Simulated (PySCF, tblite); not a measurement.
# C₅H₇BO₃S: geometry, infrared bands and NMR shifts

What infrared bands and NMR shifts should C₅H₇BO₃S (`COc1cc(B(O)O)cs1`) show?

Programs: tblite 0.8.0 and PySCF 2.14.0, with density-fitted response routines of our own. Each step states its level of theory. These are calculated values for one molecule in the gas phase, unless marked as measured. Atoms count from 0, in the outputs and in this text.

### Step 1. The molecule as given

17 atoms, charge 0, multiplicity 1; geometry from: force field or distance geometry start.

Bonds of the start (Å): C0–O1 1.44, O1–C2 1.39, C2–C3 1.40, C3–C4 1.41, C4–B5 1.57, B5–O6 1.46, B5–O7 1.45, C4–C8 1.39, C8–S9 1.67, S9–C2 1.69, C0–H10 1.11, C0–H11 1.10, C0–H12 1.12, C3–H13 1.07, O6–H14 0.99, O7–H15 0.99, C8–H16 1.08.

### Step 2. Geometry optimisation with GFN2-xTB

The job: settings as JSON, then the geometry in Å.

```
{"job": {"kind": "relax", "xc": "GFN2-xTB", "basis": "xTB"}, "charge": 0, "multiplicity": 1}
C      3.602600    -0.422300     0.150900
O      2.458600     0.436100     0.002700
C      1.160900    -0.051800     0.037300
C      0.025300     0.755400    -0.107000
C     -1.170300     0.013300    -0.034500
B     -2.592900     0.671700    -0.169700
O     -2.714700     2.120600    -0.346700
O     -3.784100    -0.149900    -0.086700
C     -0.971900    -1.356700     0.135600
S      0.672800    -1.654600     0.224800
H      3.609400    -1.167300    -0.672400
H      4.514600     0.188600     0.104200
H      3.554500    -0.939100     1.142000
H      0.076800     1.820600    -0.234300
H     -2.716700     2.260600    -1.322300
H     -3.978000    -0.414100    -1.016200
H     -1.753900    -2.099300     0.207800
```

On the command line:

```sh
$ OMP_NUM_THREADS=1 python probes_run.py task.json out
```

This one command runs all jobs of the session in turn.

The log of the run:

```text
step      E/eV     max force
  0    -842.47512    2.654
  1    -842.83134    1.577
  2    -842.94508    0.616
  3    -842.97803    0.616
  4    -843.02274    0.428
  5    -843.05394    0.465
  6    -843.08410    0.464
  7    -843.11941    0.519
  8    -843.16547    0.646
  9    -843.21890    0.802
 10    -843.28893    0.870
 11    -843.38385    0.871
 12    -843.51114    0.970
 13    -843.61049    1.064
 14    -843.04247    4.561
 15    -843.69636    0.576
 16    -843.72805    0.551
 17    -843.80095    0.619
 18    -843.83464    0.477
 19    -843.88528    0.429
 20    -843.90631    0.417
 21    -843.92966    0.355
 22    -843.94812    0.433
 23    -843.96168    0.296
 24    -843.97132    0.221
 25    -843.97917    0.232
 26    -843.98731    0.213
 27    -843.99284    0.183
 28    -843.99610    0.177
 29    -843.99889    0.174
 30    -844.00169    0.155
 31    -844.00428    0.144
 32    -844.00646    0.099
 33    -844.00833    0.099
 34    -844.01011    0.106
 35    -844.01196    0.133
 36    -844.01396    0.148
 37    -844.01623    0.117
 38    -844.01874    0.144
 39    -844.02116    0.141
 40    -844.02318    0.100
 41    -844.02489    0.106
 42    -844.02653    0.097
 43    -844.02789    0.072
 44    -844.02871    0.055
 45    -844.02920    0.047
 46    -844.02961    0.045
 47    -844.02998    0.046
 48    -844.03025    0.034
 49    -844.03038    0.029
 50    -844.03046    0.023
 51    -844.03054    0.031
 52    -844.03066    0.038
 53    -844.03081    0.033
 54    -844.03095    0.034
 55    -844.03112    0.033
 56    -844.03134    0.049
 57    -844.03165    0.060
 58    -844.03201    0.055
 59    -844.03233    0.045
 60    -844.03261    0.045
 61    -844.03293    0.051
 62    -844.03341    0.063
 63    -844.03401    0.056
 64    -844.03454    0.045
 65    -844.03487    0.036
 66    -844.03505    0.032
 67    -844.03517    0.025
 68    -844.03530    0.025
 69    -844.03542    0.024
 70    -844.03551    0.026
 71    -844.03559    0.020
 72    -844.03567    0.025
 73    -844.03573    0.023
 74    -844.03577    0.016
 75    -844.03580    0.014
 76    -844.03583    0.012
 77    -844.03587    0.013
 78    -844.03590    0.013
 79    -844.03594    0.015
 80    -844.03597    0.013
 81    -844.03602    0.019
 82    -844.03607    0.021
 83    -844.03614    0.021
 84    -844.03619    0.022
 85    -844.03625    0.018
 86    -844.03632    0.015
 87    -844.03637    0.015
 88    -844.03641    0.012
 89    -844.03644    0.014
 90    -844.03646    0.011
 91    -844.03649    0.015
 92    -844.03652    0.014
 93    -844.03655    0.014
 94    -844.03661    0.019
 95    -844.03669    0.023
 96    -844.03677    0.019
 97    -844.03682    0.016
 98    -844.03685    0.012
 99    -844.03688    0.014
100    -844.03693    0.017
101    -844.03696    0.016
102    -844.03699    0.010
```

Step by step: (not every step is listed)

```csv
step,energy from step 0 (eV),largest force (eV/Å)
0,0.0000,2.6539
1,-0.3562,1.5773
2,-0.4700,0.6162
3,-0.5029,0.6156
4,-0.5476,0.4281
5,-0.5788,0.4652
6,-0.6090,0.4645
7,-0.6443,0.5186
8,-0.6904,0.6460
16,-1.2529,0.5506
24,-1.4962,0.2215
32,-1.5313,0.0987
40,-1.5481,0.0995
48,-1.5551,0.0335
56,-1.5562,0.0487
64,-1.5594,0.0452
72,-1.5606,0.0248
80,-1.5609,0.0127
88,-1.5613,0.0123
96,-1.5617,0.0190
97,-1.5617,0.0161
98,-1.5617,0.0122
99,-1.5618,0.0136
100,-1.5618,0.0168
101,-1.5618,0.0158
102,-1.5619,0.0100
```

Distances of close pairs at the start and the end, largest changes first:

```csv
bond,before (Å),after (Å),change (Å)
B5–O6,1.465,1.356,-0.109
B5–O7,1.449,1.358,-0.091
C2–S9,1.686,1.744,+0.058
C8–S9,1.674,1.720,+0.046
C2–C3,1.401,1.358,-0.042
O1–C2,1.387,1.348,-0.039
C4–C8,1.395,1.363,-0.032
C0–O1,1.438,1.407,-0.031
```

The next job starts from the end point, and lists it.

### Step 3. Vibrational analysis with GFN2-xTB

The job: settings as JSON, then the geometry in Å.

```
{"job": {"kind": "ir", "xc": "GFN2-xTB", "basis": "xTB"}, "charge": 0, "multiplicity": 1}
C      3.539785    -0.464216     0.266740
O      2.520840     0.473348     0.017428
C      1.257157     0.005949    -0.007890
C      0.144884     0.749235    -0.244039
C     -1.059918    -0.009389    -0.204195
B     -2.487856     0.587880    -0.437081
O     -2.594849     1.916221    -0.688839
O     -3.553455    -0.252450    -0.377933
C     -0.816321    -1.323168     0.063304
S      0.855782    -1.668258     0.272276
H      3.562728    -1.237855    -0.508379
H      4.473817     0.094260     0.260535
H      3.401652    -0.945034     1.240905
H      0.170125     1.803568    -0.440862
H     -3.475754     2.264629    -0.830646
H     -4.418047     0.135760    -0.518590
H     -1.527567    -2.118451     0.152613
```

The log of the run:

```text
mode    cm-1     km/mol
  1      39.2      0.06
  2      58.5      8.26
  3     102.2      5.24
  4     121.2      1.16
  5     182.1      0.21
  6     210.2      0.36
  7     266.0      4.23
  8     291.6      5.83
  9     356.1      4.89
 10     437.1     18.01
 11     459.0      1.24
 12     501.8      0.35
 13     513.9      0.14
 14     522.7     11.92
 15     551.6     53.92
 16     586.4    342.48
 17     624.8     41.31
 18     700.2      1.32
 19     732.4      9.63
 20     804.3     14.61
 21     845.7     25.15
 22     873.1     19.38
 23     922.1    239.19
 24     958.6     90.68
 25    1026.7     46.67
 26    1075.0      9.74
 27    1124.8      2.26
 28    1126.9      0.40
 29    1139.6     65.59
 30    1204.7    198.00
 31    1240.2    240.32
 32    1251.5    298.94
 33    1370.3    122.33
 34    1402.8      0.36
 35    1458.4     11.14
 36    1471.6      3.20
 37    1484.4    313.48
 38    1563.5     88.11
 39    2928.3     28.86
 40    2946.0     20.74
 41    3032.7     14.11
 42    3160.9      7.63
 43    3175.1      1.66
 44    3602.2      3.46
 45    3605.9      2.27
```

The strongest bands and the atoms that carry them (share of the mass-weighted mode):

```csv
cm⁻¹,km/mol,atoms
586,342.5,"H14 33 %, H15 29 %, B5 10 %"
922,239.2,"H14 47 %, H15 44 %"
959,90.7,"H15 25 %, H14 23 %, O7 20 %, O6 19 %"
1205,198.0,"C2 34 %, O1 27 %"
1240,240.3,"B5 56 %, O7 14 %"
1252,298.9,"B5 63 %, O6 16 %"
1370,122.3,"C4 50 %, C3 23 %, B5 12 %"
1484,313.5,"C4 45 %, C8 32 %, C2 11 %"
```

### Step 4. Nuclear shieldings: PBE0/pcSseg-1

Same as in step 3 but for these lines:

```diff
@@ -1,2 +1,2 @@
-{"job": {"kind": "ir", "xc": "GFN2-xTB", "basis": "xTB"}, "charge": 0, "multiplicity": 1}
+{"job": {"kind": "nmr", "xc": "PBE0", "basis": "pcSseg-1"}, "charge": 0, "multiplicity": 1}
 C      3.539785    -0.464216     0.266740
```

With the program's defaults for keys left out, this is: GIAO PBE0/pcSseg-1 NMR shielding, non-relativistic, gas phase.

The log of the run:

```text
coarse grid: 15744 points
cycle   1  E = -842.5648357543  dE =  1.926e+00  |g| = 9.997e-01  |ddm| = 4.037e+00
cycle   2  E = -842.3754790318  dE =  1.894e-01  |g| = 1.402e+00  |ddm| = 1.745e+00
cycle   3  E = -842.7486712369  dE = -3.732e-01  |g| = 1.195e-01  |ddm| = 1.171e+00
cycle   4  E = -842.7513829889  dE = -2.712e-03  |g| = 7.122e-02  |ddm| = 1.947e-01
cycle   5  E = -842.7525802371  dE = -1.197e-03  |g| = 1.560e-02  |ddm| = 7.401e-02
cycle   6  E = -842.7526300263  dE = -4.979e-05  |g| = 5.347e-03  |ddm| = 1.765e-02
cycle   7  E = -842.7526356160  dE = -5.590e-06  |g| = 1.509e-03  |ddm| = 5.308e-03
final grid: 150224 points
cycle   8  E = -842.8419482213  dE = -3.847e-05  |g| = 1.397e-02  |ddm| = 3.505e-02
cycle   9  E = -842.8418929008  dE =  5.532e-05  |g| = 2.147e-02  |ddm| = 2.672e-02
cycle  10  E = -842.8419861478  dE = -9.325e-05  |g| = 2.137e-03  |ddm| = 1.823e-02
cycle  11  E = -842.8419872585  dE = -1.111e-06  |g| = 4.391e-04  |ddm| = 2.313e-03
cycle  12  E = -842.8419872980  dE = -3.957e-08  |g| = 1.747e-04  |ddm| = 5.205e-04
cycle  13  E = -842.8419873050  dE = -6.942e-09  |g| = 5.431e-05  |ddm| = 1.869e-04
cycle  14  E = -842.8419873056  dE = -6.225e-10  |g| = 2.133e-05  |ddm| = 6.634e-05
converged SCF energy = -842.8419873056

GIAO shielding tensors (ppm)
atom      isotropic    diamagn.    paramagn.     s11        s22        s33       span
  0 C      126.339     244.635    -118.296     95.690    101.309    182.018     86.328
  1 O      234.686     395.831    -161.145    118.213    291.005    294.840    176.628
  2 C       13.025     263.549    -250.523    -45.581     24.235     60.421    106.002
  3 C       73.379     251.738    -178.359     10.213     63.520    146.404    136.191
  4 C       48.726     253.477    -204.751    -29.528     20.055    155.651    185.179
  5 B       77.344     195.478    -118.133     65.433     76.005     90.595     25.162
  6 O      220.795     385.516    -164.721    140.096    259.195    263.094    122.997
  7 O      224.322     383.784    -159.463    142.939    263.037    266.989    124.050
  8 C       58.041     260.432    -202.391    -33.913     68.102    139.934    173.846
  9 S      314.142    1058.905    -744.763    198.887    336.006    407.534    208.648
 10 H       27.956      28.500      -0.545     24.477     25.835     33.555      9.077
 11 H       27.438      26.731       0.707     22.900     25.650     33.764     10.863
 12 H       27.961      28.753      -0.792     24.406     25.974     33.504      9.099
 13 H       24.854      32.928      -8.075     20.201     25.157     29.203      9.002
 14 H       28.350      29.444      -1.094     22.258     24.142     38.651     16.393
 15 H       28.486      28.981      -0.495     22.434     24.092     38.932     16.498
 16 H       24.660      32.427      -7.767     20.665     25.688     27.626      6.961
```

Run time: 88 s. Hardware: 1 thread of Arm Neoverse N1, shared host; peak memory 0.93 GiB.

The references, computed at this level on geometries of the same kind, shield at (ppm): 1H TMS 31.72, 13C TMS 186.9, 17O H2O 336.1, 11B BF3·OEt2 100.1, 33S CS2 504. Their shielding less the atom's gives the shift. The references are single molecules in the gas phase, so shifts against H2O, NH3, PH3, H3PO4 or CFCl3 are not on the usual liquid scales and can be off by tens of ppm. Atoms listed in one row are averaged.

```csv
atoms,environment,σ (ppm),δ (ppm),δ scaled to CDCl3
C2,aromatic carbon bearing oxygen,13.0,173.9,163.4
C4,substituted aromatic carbon,48.7,138.2,133.0
C8,aromatic CH next to the ring sulfur,58.0,128.9,119.5
C3,aromatic CH,73.4,113.5,108.9
C0,methyl carbon bonded to O,126.3,60.6,57.2
H16,hydrogen on an aromatic CH next to the ring sulfur,24.66,7.06,6.76
H13,hydrogen on an aromatic CH,24.85,6.86,6.58
"H10, H11, H12",hydrogen on a methyl carbon bonded to O,27.79,3.93,3.81
"H14, H15",hydrogen on an oxygen bonded to B,28.42,3.30,–
"O6, O7","oxygen bonded to B, H",222.6,113.5,–
O1,ether oxygen,234.7,101.4,–
B5,"boron bonded to C, 2 O",77.3,22.7,–
S9,aromatic ring sulfur,314,190,–
```

The scaled column applies a straight-line fit of computed shieldings to shifts measured in CDCl3, with any fitted terms for Cl, Br or S neighbours (root-mean-square error 0.16 ppm for H, 1.9 ppm for C).

The run also stored atomic charges by several schemes (e):

```csv
atoms,Mulliken,IAO,Hirshfeld,ESP fit
C0,-0.05,-0.21,-0.04,-0.04
O1,-0.45,-0.31,-0.11,-0.28
C2,0.04,0.05,0.04,0.26
C3,-0.09,-0.23,-0.10,-0.33
C4,-0.19,-0.17,-0.11,-0.13
B5,0.59,0.49,0.24,0.69
"O6, O7",-0.41,-0.55,-0.25,-0.71
C8,-0.29,-0.31,-0.09,-0.27
S9,0.22,0.27,0.08,-0.03
```

Mayer bond orders: C0–O1 0.90, O1–C2 1.00, C2–C3 1.57, C3–C4 1.25, C4–B5 0.87, B5–O6 1.24, B5–O7 1.23, C4–C8 1.56, C8–S9 1.15, S9–C2 1.11.

Ring of atoms C2, C3, C4, C8, S9: NICS(0) -12.0, NICS(1) -10.4, NICS(1)zz -23.4 ppm (means of both faces).

The fields below are evaluated on a grid from the run's orbitals.

Frontier orbitals at PBE0/pcSseg-1, with the share of their density that lies nearest to each atom:

```csv
orbital,energy (eV),lies on
HOMO,-5.88,"C2, C8 about 22 % each; C3 19 %; O1 17 %"
LUMO,-0.25,C8 25 %; C4 16 %; B5 15 %
```

ELF in a plane through or near 15 of the atoms.

Values, 10 rows by 14 columns:
```
0.00 0.00 0.00 0.00 0.00 0.00 0.00 0.00 0.00 0.00 0.00 0.00 0.00 0.00
0.00 0.00 0.00 0.00 0.00 0.00 0.00 0.00 0.00 0.00 0.00 0.00 0.00 0.00
0.00 0.00 0.00 0.00 0.00 0.00 0.07 0.87 0.00 0.29 0.06 0.02 0.00 0.00
0.00 0.00 0.81 0.06 0.66 0.49 0.29 1.00 0.05 0.89 0.81 0.91 0.00 0.00
0.00 0.03 0.99 0.84 0.72 0.81 0.87 0.51 0.40 0.45 0.56 0.04 0.00 0.00
0.00 0.00 0.07 0.43 0.30 0.56 0.54 0.41 0.57 0.18 0.81 0.95 0.56 0.00
0.00 0.00 0.00 0.10 0.04 0.43 0.30 0.26 0.55 0.11 0.84 0.63 0.16 0.00
0.00 0.00 0.00 0.00 0.29 0.94 0.62 0.53 1.00 0.01 0.45 0.04 0.00 0.00
0.00 0.00 0.00 0.00 0.02 0.27 0.07 0.06 0.92 0.01 0.00 0.00 0.00 0.00
0.00 0.00 0.00 0.00 0.00 0.00 0.00 0.00 0.00 0.00 0.00 0.00 0.00 0.00
```
The map spans 14.0 Å across and 10.0 Å up, centred on the molecule. Atoms in the plane (x, y in Å): C0 (-3.6, 0.2), O1 (-2.4, 0.9), C2 (-1.2, 0.2), C3 (0.0, 0.8), C4 (1.0, -0.2), B5 (2.6, 0.1), O6 (2.9, 1.4), O7 (3.5, -0.9), C8 (0.5, -1.5), S9 (-1.2, -1.5), H11 (-4.4, 0.9), H13 (0.2, 1.8), H14 (3.9, 1.6), H15 (4.4, -0.7), H16 (1.1, -2.4).

log10 of the density (e/Å³) in the same plane.

Values, 10 rows by 14 columns:
```
-4.0 -4.0 -4.0 -4.0 -4.0 -4.0 -4.0 -4.0 -4.0 -4.0 -4.0 -4.0 -4.0 -4.0
-4.0 -4.0 -4.0 -4.0 -4.0 -4.0 -4.0 -3.7 -4.0 -4.0 -4.0 -4.0 -4.0 -4.0
-4.0 -4.0 -3.7 -3.5 -2.8 -2.8 -2.4 -1.7 -2.5 -1.7 -1.7 -2.5 -4.0 -4.0
-4.0 -3.4 -1.8 -1.6 -0.7 -0.9 -1.0  0.3 -1.3  0.0  0.3 -0.9 -3.0 -4.0
-4.0 -2.7 -0.7  0.2  0.6  0.4  0.2  1.0 -0.4  0.0 -0.1 -1.4 -3.0 -4.0
-4.0 -3.1 -1.5  0.1 -0.4 -0.1  0.0 -0.1  1.0  0.0  0.4 -0.2 -1.9 -4.0
-4.0 -4.0 -2.5 -1.3 -1.3  0.0  0.7  0.4 -0.1 -0.9  0.6 -0.5 -2.1 -4.0
-4.0 -4.0 -3.8 -2.9 -1.6 -0.4 -0.3 -0.4  0.2 -1.8 -1.4 -2.1 -3.7 -4.0
-4.0 -4.0 -4.0 -4.0 -2.7 -1.9 -1.9 -1.9 -1.5 -2.8 -3.8 -4.0 -4.0 -4.0
-4.0 -4.0 -4.0 -4.0 -4.0 -3.7 -3.7 -3.7 -3.5 -4.0 -4.0 -4.0 -4.0 -4.0
```
The map spans 14.0 Å across and 10.0 Å up, centred on the molecule. Atoms in the plane (x, y in Å): C0 (-3.6, 0.2), O1 (-2.4, 0.9), C2 (-1.2, 0.2), C3 (0.0, 0.8), C4 (1.0, -0.2), B5 (2.6, 0.1), O6 (2.9, 1.4), O7 (3.5, -0.9), C8 (0.5, -1.5), S9 (-1.2, -1.5), H11 (-4.4, 0.9), H13 (0.2, 1.8), H14 (3.9, 1.6), H15 (4.4, -0.7), H16 (1.1, -2.4).

On the surface of density 0.002 e/bohr³ the electrostatic potential runs from -1.24 V near O6 to 2.77 V near H14.

### Step 5. What came out

| quantity | value |
| --- | --- |
| strongest single infrared mode (GFN2-xTB) | 586 cm⁻¹, 342 km/mol |
| zero-point energy (GFN2-xTB) | 74.4 kcal/mol |
| 13C shifts against TMS (PBE0/pcSseg-1) | 173.9, 138.2, 128.9, 113.5, 60.6 ppm |
| 1H shifts against TMS (PBE0/pcSseg-1, means over atoms taken as alike) | 7.06, 6.86, 3.93, 3.30 ppm |
| 17O shifts against H2O (PBE0/pcSseg-1, means over atoms taken as alike) | 113.5, 101.4 ppm |
| 11B shifts against BF3·OEt2 (PBE0/pcSseg-1) | 22.7 ppm |
| 33S shifts against CS2 (PBE0/pcSseg-1) | 190 ppm |
| surface potential, least and greatest | -1.24 V and 2.77 V |

Over 102 steps the energy fell by 1.562 eV; of the close pairs, B5–O6 changed most, 1.465 to 1.356 Å. All 45 modes are real, so the xTB geometry is a minimum. The strongest single mode, at 586 cm⁻¹, is carried by H14, H15, B5. GFN2-xTB is a fitted tight-binding method: band positions and strengths are rough. Its intensities can rank the bands wrongly. At PBE0/pcSseg-1: Shielding is most anisotropic at S9 (span 209 ppm, paramagnetic term -745 ppm). NICS(1)zz of -23 ppm above the planar ring from C2 marks a diatropic (aromatic) ring current.
